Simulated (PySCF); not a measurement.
# CH5GaO: core binding energies at several levels of theory

How much do the core binding energies of CH5GaO (`C[O][GaH2]`) depend on the level of theory, and what does each level cost?

Programs: PySCF 2.14.0, with density-fitted response routines of our own. Each step states its level of theory. These are calculated values for one molecule in the gas phase, unless marked as measured. Atoms are numbered from 0 throughout.

## Step 1: The molecule as given

8 atoms, charge 0, multiplicity 1; geometry from: GFN2-xTB. The atoms were then displaced at random by about 0.01 Å, so the start is not that level's minimum.

Bonds of the start (Å): C0–O1 1.39, O1–Ga2 1.68, C0–H3 1.11, C0–H4 1.08, C0–H5 1.09, Ga2–H6 1.56, Ga2–H7 1.57.

## Step 2: Geometry optimisation at PBE0-D3(BJ)/def2-SVP

What the job is given:

```
{"job": {"xc": "PBE0", "basis": "def2-SVP", "d3": "d3bj", "grid": 1, "shake": 0.01, "kind": "geom"}, "charge": 0, "multiplicity": 1}
C     -1.326930    -0.214650    -0.181440
O      0.048080    -0.122430    -0.004780
Ga     1.672950     0.247040     0.217000
H     -1.770200     0.798960    -0.080140
H     -1.780570    -0.870560     0.547290
H     -1.568630    -0.570090    -1.186500
H      2.585980    -1.010600     0.304060
H      2.194450     1.723200     0.332040
```

The run is started by

```bash
> OMP_NUM_THREADS=1 python probes_run.py task.json out
```

The driver reads the jobs from task.json and runs them one after another.

What it wrote:

```text
step   0  E = -2040.45347851  max force = 0.050321
step   1  E = -2040.45950100  max force = 0.028013
step   2  E = -2040.46145840  max force = 0.008858
step   3  E = -2040.46383919  max force = 0.021457
step   4  E = -2040.46562422  max force = 0.027804
step   5  E = -2040.46694985  max force = 0.012378
step   6  E = -2040.46737983  max force = 0.002804
step   7  E = -2040.46745541  max force = 0.000853
step   8  E = -2040.46746155  max force = 0.000298
optimisation converged
```

Wall time 22 s (1 thread of Arm Neoverse V1, shared host); peak memory 0.36 GiB.

Relaxation path:

| step | energy from step 0 (eV) | largest force component (eV/Å) |
| --- | --- | --- |
| 0 | 0.0000 | 2.5876 |
| 1 | -0.1639 | 1.4405 |
| 2 | -0.2171 | 0.4555 |
| 3 | -0.2819 | 1.1034 |
| 4 | -0.3305 | 1.4297 |
| 5 | -0.3666 | 0.6365 |
| 6 | -0.3783 | 0.1442 |
| 7 | -0.3803 | 0.0439 |
| 8 | -0.3805 | 0.0153 |

Close pairs (by a distance rule), those that changed most:

```csv
bond,before (Å),after (Å),change (Å)
O1–Ga2,1.681,1.783,+0.102
C0–H4,1.080,1.105,+0.025
C0–H5,1.093,1.106,+0.012
C0–O1,1.389,1.394,+0.005
Ga2–H7,1.570,1.567,-0.003
C0–H3,1.111,1.108,-0.003
Ga2–H6,1.557,1.557,+0.000
```

The final coordinates are the input of the step that follows.

| at the end point | value |
| --- | --- |
| point group (found at 0.08 Å tolerance) | C1 |
| rotational constants (GHz, main isotopes) | 39.455, 3.949, 3.673 |
| dipole moment (D) | 1.12 |

## Step 3: Core holes by ΔSCF: SCAN, X2C

What the job is given:

```
{"job": {"kind": "xps"}, "charge": 0, "multiplicity": 1}
C     -1.207044    -0.138977    -0.166888
O      0.034367    -0.758703    -0.030324
Ga     1.597688     0.067770     0.197820
H     -1.176099     0.956807    -0.003618
H     -1.926749    -0.561959     0.556811
H     -1.621517    -0.310768    -1.177265
H      2.806875    -0.906378     0.310613
H      1.546855     1.632751     0.260463
```

With the program's defaults for keys left out, this is: delta-SCF UKS SCAN, pcX-2 on the ionised atom, pcseg-1 elsewhere, spin-free X2C.

What it wrote:

```text
ground state, core basis on atom 0 (C), 111 functions
  cycle   1  E = -2055.93865045  |g| = 7.00e-01
  cycle   2  E = -2054.71530345  |g| = 2.28e+00
  cycle   3  E = -2056.03768040  |g| = 1.27e-01
  cycle   4  E = -2056.04226022  |g| = 5.72e-02
  cycle   5  E = -2056.04288972  |g| = 2.25e-02
  cycle   6  E = -2056.04302594  |g| = 4.10e-03
  cycle   7  E = -2056.04302721  |g| = 1.23e-03
  cycle   8  E = -2056.04302828  |g| = 1.25e-04
  E(ground) = -2056.30357045 Eh
hole in C 1s of atom 0
  cycle   1  E = -2044.75974707  |g| = 1.50e+00
  cycle   2  E = -2043.46933321  |g| = 2.12e+00
  cycle   3  E = -2045.21210529  |g| = 4.52e-01
  cycle   4  E = -2045.24812126  |g| = 4.02e-01
  cycle   5  E = -2045.30799304  |g| = 8.21e-02
  cycle   6  E = -2045.31054475  |g| = 1.42e-02
  cycle   7  E = -2045.31066015  |g| = 4.95e-03
  cycle   8  E = -2045.31068262  |g| = 2.02e-03
  cycle   9  E = -2045.31068814  |g| = 8.73e-04
  cycle  10  E = -2045.31068875  |g| = 1.51e-04
  E(ion) = -2045.57050027 Eh   <S^2> = 0.7717   hole on atom = 1.000   binding energy = 292.062 eV
ground state, core basis on atom 1 (O), 111 functions
  cycle   1  E = -2056.07254355  |g| = 1.08e-01
  cycle   2  E = -2056.06901230  |g| = 1.48e-01
  cycle   3  E = -2056.07248907  |g| = 6.36e-02
  cycle   4  E = -2056.07322775  |g| = 6.62e-03
  cycle   5  E = -2056.07324101  |g| = 1.23e-03
  cycle   6  E = -2056.07324066  |g| = 2.27e-04
  E(ground) = -2056.33157515 Eh
hole in O 1s of atom 1
  cycle   1  E = -2035.48465634  |g| = 2.23e+00
  cycle   2  E = -2034.99230124  |g| = 2.25e+00
  cycle   3  E = -2036.28362800  |g| = 3.89e-01
  cycle   4  E = -2036.32434420  |g| = 7.51e-02
  cycle   5  E = -2036.32626870  |g| = 2.67e-02
  cycle   6  E = -2036.32658491  |g| = 7.18e-03
  cycle   7  E = -2036.32660945  |g| = 1.59e-03
  cycle   8  E = -2036.32661052  |g| = 6.22e-04
  cycle   9  E = -2036.32661135  |g| = 1.20e-04
  E(ion) = -2036.58560150 Eh   <S^2> = 0.7631   hole on atom = 1.000   binding energy = 537.315 eV
```

Run time: 6.7 s. Hardware: 1 thread of Arm Neoverse V1, shared host; peak memory 0.36 GiB.

The holes in one table. −ε is the ground-state orbital energy:

| hole | stands for | environment | ΔSCF (eV) | −ε (eV) | ⟨S²⟩ |
| --- | --- | --- | --- | --- | --- |
| C1s on C0 | C0 | methyl carbon bonded to O | 292.06 | 274.7 | 0.772 |
| O1s on O1 | O1 | oxygen bonded to C, Ga | 537.32 | 516.2 | 0.763 |

## Step 4: X-ray photoelectron lines: B3LYP, X2C

Settings changed since step 3:

```diff
@@ -1,2 +1,2 @@
-{"job": {"kind": "xps"}, "charge": 0, "multiplicity": 1}
+{"job": {"kind": "xps", "xc": "B3LYP"}, "charge": 0, "multiplicity": 1}
 C     -1.207044    -0.138977    -0.166888
```

Method: delta-SCF UKS B3LYP, pcX-2 on the ionised atom, pcseg-1 elsewhere, spin-free X2C.

What it wrote:

```text
ground state, core basis on atom 0 (C), 111 functions
  cycle   1  E = -2056.12037770  |g| = 7.18e-01
  cycle   2  E = -2055.30458013  |g| = 2.00e+00
  cycle   3  E = -2056.22593431  |g| = 8.24e-02
  cycle   4  E = -2056.22795972  |g| = 2.46e-02
  cycle   5  E = -2056.22810306  |g| = 4.89e-03
  cycle   6  E = -2056.22811095  |g| = 1.59e-03
  cycle   7  E = -2056.22811042  |g| = 4.95e-04
  E(ground) = -2056.23126758 Eh
hole in C 1s of atom 0
  cycle   1  E = -2044.94800659  |g| = 1.50e+00
  cycle   2  E = -2044.26667920  |g| = 1.85e+00
  cycle   3  E = -2045.46085730  |g| = 2.76e-01
  cycle   4  E = -2045.49132172  |g| = 5.85e-02
  cycle   5  E = -2045.49207932  |g| = 4.16e-02
  cycle   6  E = -2045.49274873  |g| = 5.66e-03
  cycle   7  E = -2045.49276695  |g| = 1.58e-03
  cycle   8  E = -2045.49277242  |g| = 5.82e-04
  cycle   9  E = -2045.49277075  |g| = 1.71e-04
  E(ion) = -2045.49586996 Eh   <S^2> = 0.7611   hole on atom = 1.000   binding energy = 292.125 eV
ground state, core basis on atom 1 (O), 111 functions
  cycle   1  E = -2056.25674257  |g| = 7.27e-02
  cycle   2  E = -2056.25598874  |g| = 7.52e-02
  cycle   3  E = -2056.25670253  |g| = 4.07e-02
  cycle   4  E = -2056.25699245  |g| = 2.40e-03
  cycle   5  E = -2056.25699513  |g| = 3.43e-04
  E(ground) = -2056.26009582 Eh
hole in O 1s of atom 1
  cycle   1  E = -2035.68360185  |g| = 2.24e+00
  cycle   2  E = -2035.29066533  |g| = 2.22e+00
  cycle   3  E = -2036.49451000  |g| = 3.03e-01
  cycle   4  E = -2036.51881671  |g| = 5.64e-02
  cycle   5  E = -2036.51980657  |g| = 1.88e-02
  cycle   6  E = -2036.51997736  |g| = 2.92e-03
  cycle   7  E = -2036.51998170  |g| = 5.49e-04
  cycle   8  E = -2036.51998183  |g| = 1.70e-04
  E(ion) = -2036.52283159 Eh   <S^2> = 0.7575   hole on atom = 1.000   binding energy = 537.078 eV
```

Run time: 7.5 s. Hardware: 1 thread of Arm Neoverse V1, shared host; peak memory 0.43 GiB.

The holes in one table. −ε is the ground-state orbital energy:

| hole | stands for | environment | ΔSCF (eV) | −ε (eV) | ⟨S²⟩ |
| --- | --- | --- | --- | --- | --- |
| C1s on C0 | C0 | methyl carbon bonded to O | 292.13 | 278.0 | 0.761 |
| O1s on O1 | O1 | oxygen bonded to C, Ga | 537.08 | 520.4 | 0.758 |

## Step 5: Core-electron binding energies: PBE0, X2C

Settings changed since step 4:

```diff
@@ -1,2 +1,2 @@
-{"job": {"kind": "xps", "xc": "B3LYP"}, "charge": 0, "multiplicity": 1}
+{"job": {"kind": "xps", "xc": "PBE0"}, "charge": 0, "multiplicity": 1}
 C     -1.207044    -0.138977    -0.166888
```

With the program's defaults for keys left out, this is: delta-SCF UKS PBE0, pcX-2 on the ionised atom, pcseg-1 elsewhere, spin-free X2C.

What it wrote:

```text
ground state, core basis on atom 0 (C), 111 functions
  cycle   1  E = -2055.68342755  |g| = 6.59e-01
  cycle   2  E = -2055.21336001  |g| = 1.60e+00
  cycle   3  E = -2055.77364920  |g| = 6.33e-02
  cycle   4  E = -2055.77470976  |g| = 1.64e-02
  cycle   5  E = -2055.77477033  |g| = 2.87e-03
  cycle   6  E = -2055.77477385  |g| = 6.89e-04
  cycle   7  E = -2055.77477364  |g| = 2.57e-04
  E(ground) = -2055.77788201 Eh
hole in C 1s of atom 0
  cycle   1  E = -2044.51921675  |g| = 1.50e+00
  cycle   2  E = -2044.05713106  |g| = 1.68e+00
  cycle   3  E = -2045.03292737  |g| = 2.71e-01
  cycle   4  E = -2045.05836230  |g| = 1.00e-01
  cycle   5  E = -2045.06147904  |g| = 4.34e-02
  cycle   6  E = -2045.06223398  |g| = 4.16e-03
  cycle   7  E = -2045.06225089  |g| = 1.66e-03
  cycle   8  E = -2045.06225616  |g| = 5.90e-04
  cycle   9  E = -2045.06225608  |g| = 1.58e-04
  E(ion) = -2045.06531304 Eh   <S^2> = 0.7647   hole on atom = 1.000   binding energy = 291.504 eV
ground state, core basis on atom 1 (O), 111 functions
  cycle   1  E = -2055.80429733  |g| = 9.42e-02
  cycle   2  E = -2055.80380427  |g| = 6.44e-02
  cycle   3  E = -2055.80399592  |g| = 5.57e-02
  cycle   4  E = -2055.80453500  |g| = 3.10e-03
  cycle   5  E = -2055.80453671  |g| = 5.61e-04
  cycle   6  E = -2055.80453707  |g| = 7.57e-05
  E(ground) = -2055.80754957 Eh
hole in O 1s of atom 1
  cycle   1  E = -2035.24704298  |g| = 2.24e+00
  cycle   2  E = -2034.97868825  |g| = 2.11e+00
  cycle   3  E = -2036.06353266  |g| = 2.83e-01
  cycle   4  E = -2036.08504915  |g| = 5.12e-02
  cycle   5  E = -2036.08587609  |g| = 1.60e-02
  cycle   6  E = -2036.08599997  |g| = 2.52e-03
  cycle   7  E = -2036.08600394  |g| = 5.91e-04
  cycle   8  E = -2036.08600413  |g| = 1.28e-04
  E(ion) = -2036.08878650 Eh   <S^2> = 0.7589   hole on atom = 1.000   binding energy = 536.575 eV
```

Run time: 7.3 s. Hardware: 1 thread of Arm Neoverse V1, shared host; peak memory 0.43 GiB.

Binding energies by hole, beside the orbital energy of the ground state; the difference holds orbital relaxation and, for a density functional, its self-interaction error:

| hole | stands for | environment | ΔSCF (eV) | −ε (eV) | ⟨S²⟩ |
| --- | --- | --- | --- | --- | --- |
| C1s on C0 | C0 | methyl carbon bonded to O | 291.50 | 279.3 | 0.765 |
| O1s on O1 | O1 | oxygen bonded to C, Ga | 536.57 | 522.6 | 0.759 |

## Step 6: Core holes by ΔSCF: PBE, X2C

Settings changed since step 5:

```diff
@@ -1,2 +1,2 @@
-{"job": {"kind": "xps", "xc": "PBE0"}, "charge": 0, "multiplicity": 1}
+{"job": {"kind": "xps", "xc": "PBE"}, "charge": 0, "multiplicity": 1}
 C     -1.207044    -0.138977    -0.166888
```

Level: delta-SCF UKS PBE, pcX-2 on the ionised atom, pcseg-1 elsewhere, spin-free X2C.

What it wrote:

```text
ground state, core basis on atom 0 (C), 111 functions
  cycle   1  E = -2055.61115222  |g| = 7.72e-01
  cycle   2  E = -2053.61344008  |g| = 2.74e+00
  cycle   3  E = -2055.73112762  |g| = 1.68e-01
  cycle   4  E = -2055.73869078  |g| = 9.99e-02
  cycle   5  E = -2055.74068751  |g| = 3.72e-02
  cycle   6  E = -2055.74107592  |g| = 7.47e-03
  cycle   7  E = -2055.74108681  |g| = 2.43e-03
  cycle   8  E = -2055.74108974  |g| = 4.25e-04
  E(ground) = -2055.74522514 Eh
hole in C 1s of atom 0
  cycle   1  E = -2044.49638396  |g| = 1.51e+00
  cycle   2  E = -2042.25694161  |g| = 2.51e+00
  cycle   3  E = -2044.66400676  |g| = 8.89e-01
  cycle   4  E = -2044.88687926  |g| = 6.45e-01
  cycle   5  E = -2045.03578969  |g| = 1.12e-01
  cycle   6  E = -2045.04165457  |g| = 2.49e-02
  cycle   7  E = -2045.04196050  |g| = 6.65e-03
  cycle   8  E = -2045.04199174  |g| = 1.06e-03
  cycle   9  E = -2045.04199304  |g| = 2.96e-04
  E(ion) = -2045.04606322 Eh   <S^2> = 0.7617   hole on atom = 1.000   binding energy = 291.139 eV
ground state, core basis on atom 1 (O), 111 functions
  cycle   1  E = -2055.76956631  |g| = 1.20e-01
  cycle   2  E = -2055.76658259  |g| = 1.35e-01
  cycle   3  E = -2055.76791393  |g| = 1.05e-01
  cycle   4  E = -2055.76999000  |g| = 6.39e-03
  cycle   5  E = -2055.76999941  |g| = 1.54e-03
  cycle   6  E = -2055.77000153  |g| = 4.41e-04
  E(ground) = -2055.77403247 Eh
hole in O 1s of atom 1
  cycle   1  E = -2035.21495966  |g| = 2.26e+00
  cycle   2  E = -2034.39941484  |g| = 2.51e+00
  cycle   3  E = -2036.00251859  |g| = 4.18e-01
  cycle   4  E = -2036.05196689  |g| = 1.13e-01
  cycle   5  E = -2036.05668057  |g| = 2.68e-02
  cycle   6  E = -2036.05700711  |g| = 7.30e-03
  cycle   7  E = -2036.05703375  |g| = 1.26e-03
  cycle   8  E = -2036.05703378  |g| = 2.32e-04
  E(ion) = -2036.06076640 Eh   <S^2> = 0.7571   hole on atom = 1.000   binding energy = 536.425 eV
```

Run time: 4.1 s. Hardware: 1 thread of Arm Neoverse V1, shared host; peak memory 0.43 GiB.

Binding energies by hole, beside the orbital energy of the ground state; the difference holds orbital relaxation and, for a density functional, its self-interaction error:

| hole | stands for | environment | ΔSCF (eV) | −ε (eV) | ⟨S²⟩ |
| --- | --- | --- | --- | --- | --- |
| C1s on C0 | C0 | methyl carbon bonded to O | 291.14 | 270.1 | 0.762 |
| O1s on O1 | O1 | oxygen bonded to C, Ga | 536.43 | 510.3 | 0.757 |

(Part 1 of 2 ends here.)
